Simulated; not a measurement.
# BaFe2S3: the cost of one run

Computed with an electronic-structure code (DFT PBE+U (U_eff = 4 eV on Fe 3d), scalar-relativistic, plane waves, PAW, unless a step's input says otherwise).

### Step 1. The starting structure

It takes space group Cmcm (No. 63, orthorhombic). Conventional cell: a = 8.784 Å, b = 11.219 Å, c = 5.286 Å, α = 90.00°, β = 90.00°, γ = 90.00°. Around Ba (site symmetry m2m) lie 8 S at 3.29 to 3.46 Å. Fe (site symmetry 2) has 4 S at 2.27 to 2.29 Å as nearest neighbours. S (site symmetry m) has 2 Fe at 2.27 Å and 3 Ba at 3.29 to 3.35 Å as nearest neighbours. S (site symmetry m2m) has 4 Fe at 2.29 Å as nearest neighbours.

As a file:

```
CELL_PARAMETERS angstrom
4.39175 -5.60950 0.00000
4.39175 5.60950 0.00000
0.00000 0.00000 5.28600
ATOMIC_POSITIONS crystal
Ba 0.31410 0.68590 0.25000
Ba 0.68590 0.31410 0.75000
Fe 0.84640 0.84640 0.00000
Fe 0.15360 0.15360 0.50000
Fe 0.15360 0.15360 0.00000
Fe 0.84640 0.84640 0.50000
S 0.83060 0.58420 0.25000
S 0.16940 0.41580 0.75000
S 0.58420 0.83060 0.75000
S 0.41580 0.16940 0.25000
S 0.88530 0.11470 0.25000
S 0.11470 0.88530 0.75000
```

The moments start at Fe 4.00 μB.

### Step 2. First run, at the start cell

input.yaml

```yaml
crystal:
  lattice:
    - [4.39175, -5.6095, 0.0]
    - [4.39175, 5.6095, 0.0]
    - [0.0, 0.0, 5.286]
  atoms:
    - { symbol: Ba, position: [0.3141, 0.6859, 0.25] }
    - { symbol: Ba, position: [0.6859, 0.3141, 0.75] }
    - { symbol: Fe, position: [0.8464, 0.8464, 0.0], spin: 4.0 }
    - { symbol: Fe, position: [0.1536, 0.1536, 0.5], spin: 4.0 }
    - { symbol: Fe, position: [0.1536, 0.1536, 0.0], spin: 4.0 }
    - { symbol: Fe, position: [0.8464, 0.8464, 0.5], spin: 4.0 }
    - { symbol: S, position: [0.8306, 0.5842, 0.25] }
    - { symbol: S, position: [0.1694, 0.4158, 0.75] }
    - { symbol: S, position: [0.5842, 0.8306, 0.75] }
    - { symbol: S, position: [0.4158, 0.1694, 0.25] }
    - { symbol: S, position: [0.8853, 0.1147, 0.25] }
    - { symbol: S, position: [0.1147, 0.8853, 0.75] }
basis:
  ecutwfc: 420
  ecutrho_ratio: 4
kpoints:
  mp_grid: { grid: [2, 2, 3] }
hamiltonian:
  xc: pbe
  hubbard: { sites: [{ species: Fe, l: d, u_eff: 4.0 }] }
scf:
  occupations: { method: gaussian, width: 0.05 }
output:
  forces: true
  stress: true
  eigenvalues: true
  populations: true
  hubbard: { sites: [{ species: Fe, l: d }] }
magnetization:
  spin_polarized: true
```

Started as:

```
$ dft run input.yaml --threads 8 --pin off --max-ram 22528MiB --backend cpu --events-out ev --progress --plain --runs-dir out
```

**Question.** How long does this run take on 8 threads of Arm Neoverse V2, shared host, and how much memory does it need?

About 48 s, with a peak of 1.6 GiB.
